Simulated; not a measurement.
# AlAs: a single-point run

The task is a single-point run on AlAs. The structure is shown as the input types it. The cell is built on a prototype (NiAs type) and needn't be the phase found in nature.

Program: an electronic-structure code. Level of theory: density functional or hybrid calculation with the settings of its input, plane waves. These are calculated values, not measurements.

1 further run of the same task is left out (it didn't finish).

## Step 1: The starting structure

Symmetry: P6_3/mmc, No. 194, hexagonal system. The conventional cell has a = 3.758 Å, b = 3.758 Å, c = 5.907 Å, α = 90.00°, β = 90.00°, γ = 120.00°. Around Al (site symmetry -3m) lie 6 As at 2.62 Å and 2 Al at 2.95 Å. As (site symmetry -6m2) is surrounded by 6 Al at 2.62 Å.

Coordinates:

```xyz
4
Lattice="3.7580 0.0000 0.0000 -1.8790 3.2545 0.0000 0.0000 0.0000 5.9069" Properties=species:S:1:pos:R:3 pbc="T T T"
Al    0.0000    0.0000    0.0000
Al    0.0000    0.0000    2.9534
As    0.0000    2.1697    1.4767
As    1.8790    1.0848    4.4302
```

## Step 2: Input and run

The input, input.yaml:

```yaml
crystal:
  lattice:
    - [3.7579708945, 0.0, 0.0]
    - [-1.8789854473, 3.2544982613, 0.0]
    - [0.0, 0.0, 5.9068880427]
  atoms:
    - { symbol: Al, position: [0.0, 0.0, 0.0] }
    - { symbol: Al, position: [0.0, 0.0, 0.5] }
    - { symbol: As, position: [0.3333333333, 0.6666666667, 0.25] }
    - { symbol: As, position: [0.6666666667, 0.3333333333, 0.75] }
kpoints:
  mp_grid: { grid: [6, 6, 4] }
hamiltonian:
  xc: r2scan
scf:
  occupations: { method: cold, width: 1.5 }
  n_extra_bands: 5
output:
  forces: true
  stress: true
  eigenvalues: true
```

The run is started by

```
$ dft run input.yaml --threads 4 --pin off --max-ram 3686MiB --backend cpu --events-out ev --progress --plain --runs-dir out
```

What it wrote (excerpt; [...] marks lines left out):

```text
Warning: RAYON_NUM_THREADS=4 ignored (pool sized by the plan → 4); use --threads N
scf.n_extra_bands = 5 over 18 filled bands (N_el = 36.0): the run solves 23 bands
[...]
Pseudopotentials: kind: paw
Pseudopotential: Al, paw, valence charge 3, recommended cutoff 500 eV (meta_gga), Al.paw
Pseudopotential: As, paw, valence charge 15, recommended cutoff 500 eV (meta_gga), As.paw
Functional definition: r2SCAN
[...]
Crystal: 4 atoms, lattice volume = 72.243 Å³
Basis set: ecut = 500 eV, 1797 PW (Γ), exchange–correlation on 120×120×180 points (64 copies of the dense FFT grid, shifted against one another)
Bands: 23, of which v1, the nominal top of the filled ones, is band 18 counted from 1 (17 counted from 0)
Symmetry: 24 space group operations
Space group: P63/mmc (ITA 194), of the structure as read, at distance tolerance 4.2e-5 Å
k-points: 21 of 144
[...]
SCF iter   1: F=—  HF=-10810.865271 eV  |F-HF|=—  |Δ(HF+E_count)|=         —  Δρ=4.28e-3  dr2=2.33e-2  dr2_τ=1.46e-2  ethr=1.77e-3  ⟨swp⟩=4.9  Hψ=2079  notcnv=0
[...]
SCF iter   7: F=-10810.926216 eV  HF=-10810.926216 eV  |F-HF|=3.37e-9  |Δ(HF+E_count)|=   7.02e-9  S|Δr|=    0.00e0  Δρ=6.06e-6  dr2=4.02e-8  dr2_τ=2.72e-10  ethr=2.78e-10  ⟨swp⟩=3.8  Hψ=2015  notcnv=0
[...]
SCF converged after 7 iterations
Stability not checked: this state was not tested for a lower state beside it, because cold or Methfessel-Paxton smearing, or corrected tetrahedra, fill the levels in a way that the test cannot read (fill_not_monotonic; see scf.lower_state_search)
Free energy (F): -10810.926216 eV
[...]
E sigma→0 (E₀):  -10811.092110 eV
Entropy (-TS):   0.497681 eV (124.420 meV/atom)
Fermi energy:    9.763539 eV
[...]
--- Forces (eV/Å), atoms counted from 1 ---
  atom   1  Al    -0.00000000     0.00000000     0.00000000
  atom   2  Al     0.00000000     0.00000000     0.00000000
  atom   3  As     0.00000000    -0.00000000     0.00000000
  atom   4  As    -0.00000000    -0.00000000     0.00000000
[...]
--- Stress (GPa, compression-positive) ---
       -0.354451      -0.000000       0.000000
       -0.000000      -0.354451       0.000000
        0.000000       0.000000       0.409894
  P = ⅓ Tr σ = -0.0997 GPa (-0.997 kbar)
--- Band table (eV; the first three rows and the last of 21) ---
  k-point 0: bands = ["-26.1744", "-26.1744", "-26.1706", "-26.1706", "-26.1679", "-26.1679", "-26.1676", "-26.1676", "-26.1643", "-26.1634", "-4.4380", "-1.8458", "2.1392", "8.9349", "8.9349", "9.1490", "9.1490", "10.3518", "11.2834", "12.1446", "15.0508", "15.0508", "15.3182"]
[...]
```

It took 1.8 s on 4 threads of Arm Neoverse V1, shared host; peak memory 0.54 GiB.

## Step 3: Checking the result

This run ends as converged. Convergence says nothing about whether the input makes sense.

In the input, scf.occupations.width is 1.5. A smearing of this width stands for electrons at many thousands of kelvin; it empties bonding states and fills antibonding ones.

Run again and compare: set scf.occupations.width to 0.2.

## Step 4: A check with that setting changed

Edit input.yaml of step 2 so:

```diff
@@ -15,3 +15,3 @@
 scf:
-  occupations: { method: cold, width: 1.5 }
+  occupations: { method: cold, width: 0.2 }
   n_extra_bands: 5
```

The run is started by

```
$ dft run input.yaml --threads 4 --pin off --max-ram 3686MiB --backend cpu --events-out ev --progress --plain --runs-dir out
```

The main lines of its log:

```text
[...]
Basis set: ecut = 500 eV, 1797 PW (Γ), exchange–correlation on 120×120×180 points (64 copies of the dense FFT grid, shifted against one another)
[...]
k-points: 21 of 144
[...]
SCF iter   1: F=—  HF=-10811.122310 eV  |F-HF|=—  |Δ(HF+E_count)|=         —  Δρ=6.32e-3  dr2=5.29e-2  dr2_τ=1.60e-2  ethr=1.77e-3  ⟨swp⟩=5.3  Hψ=2160  notcnv=0
preconditioner: auto → Kerker (q_TF=auto, 2.429 Å⁻¹)  [metal: Δε(μ)=0.150 eV  Ē_g=9.597 eV  σ=0.200 eV  W_gap=0.47  n_scr=22 (ndim 8)  ℏωp=17.5 eV  f_vac=0.000  D(μ)=0.57/eV (n_scr^D=2)]
SCF iter   2: F=—  HF=-10811.189769 eV  |F-HF|=—  |Δ(HF+E_count)|=   6.75e-2  S|Δr|=    0.00e0  Δρ=4.36e-3  dr2=2.32e-2  dr2_τ=7.65e-5  ethr=1.47e-4  ⟨swp⟩=2.0  Hψ=1072  notcnv=0  defer=11
[...]
SCF iter   6: F=—  HF=-10811.183103 eV  |F-HF|=—  |Δ(HF+E_count)|=   4.64e-6  S|Δr|=    0.00e0  Δρ=2.91e-5  dr2=9.34e-7  dr2_τ=6.09e-9  ethr=4.95e-8  ⟨swp⟩=2.0  Hψ=636  notcnv=0  defer=11
SCF iter   7: F=-10811.183103 eV  HF=-10811.183103 eV  |F-HF|=8.66e-9  |Δ(HF+E_count)|=   8.91e-8  S|Δr|=    0.00e0  Δρ=6.65e-6  dr2=4.82e-8  dr2_τ=3.13e-10  ethr=2.78e-10  ⟨swp⟩=7.3  Hψ=2183  notcnv=0
[...]
SCF converged after 7 iterations
[...]
Free energy (F): -10811.183103 eV
[...]
E sigma→0 (E₀):  -10811.185487 eV
[...]
Fermi energy:    9.666073 eV
[...]
  P = ⅓ Tr σ = 0.0079 GPa (0.079 kbar)
[...]
```

Wall time 1.8 s (4 threads of Arm Neoverse V1, shared host); peak memory 0.54 GiB.

| run | ending | energy change | pressure (GPa) | gap (eV) | force (eV/Å) | cycles | time |
| --- | --- | --- | --- | --- | --- | --- | --- |
| first try | converged | +23.3 meV/atom (σ→0) | -0.1 | 0.00 | 0.00 | 7 | 1.8 s |
| second try | converged | 0 | 0.0 | 0.00 | 0.00 | 7 | 1.8 s |

## Step 5: Outcome

```
                           quantity                      value
                          first try    converged, 7 SCF cycles
                 fault in the input      smearing far too wide
                         second try    converged, 7 SCF cycles
energy (zero set by the potentials)             -10811.1831 eV
                           pressure                   0.01 GPa
                    gap on the mesh  none (metal on this mesh)
                      largest force                 0.000 eV/Å
```

What this shows: Both runs converge, but the first lies +23.3 meV/atom from the second (σ→0 energies, a poor extrapolation at such a width). The second, on usual settings, is the one to trust of the two, though its own convergence isn't tested here.
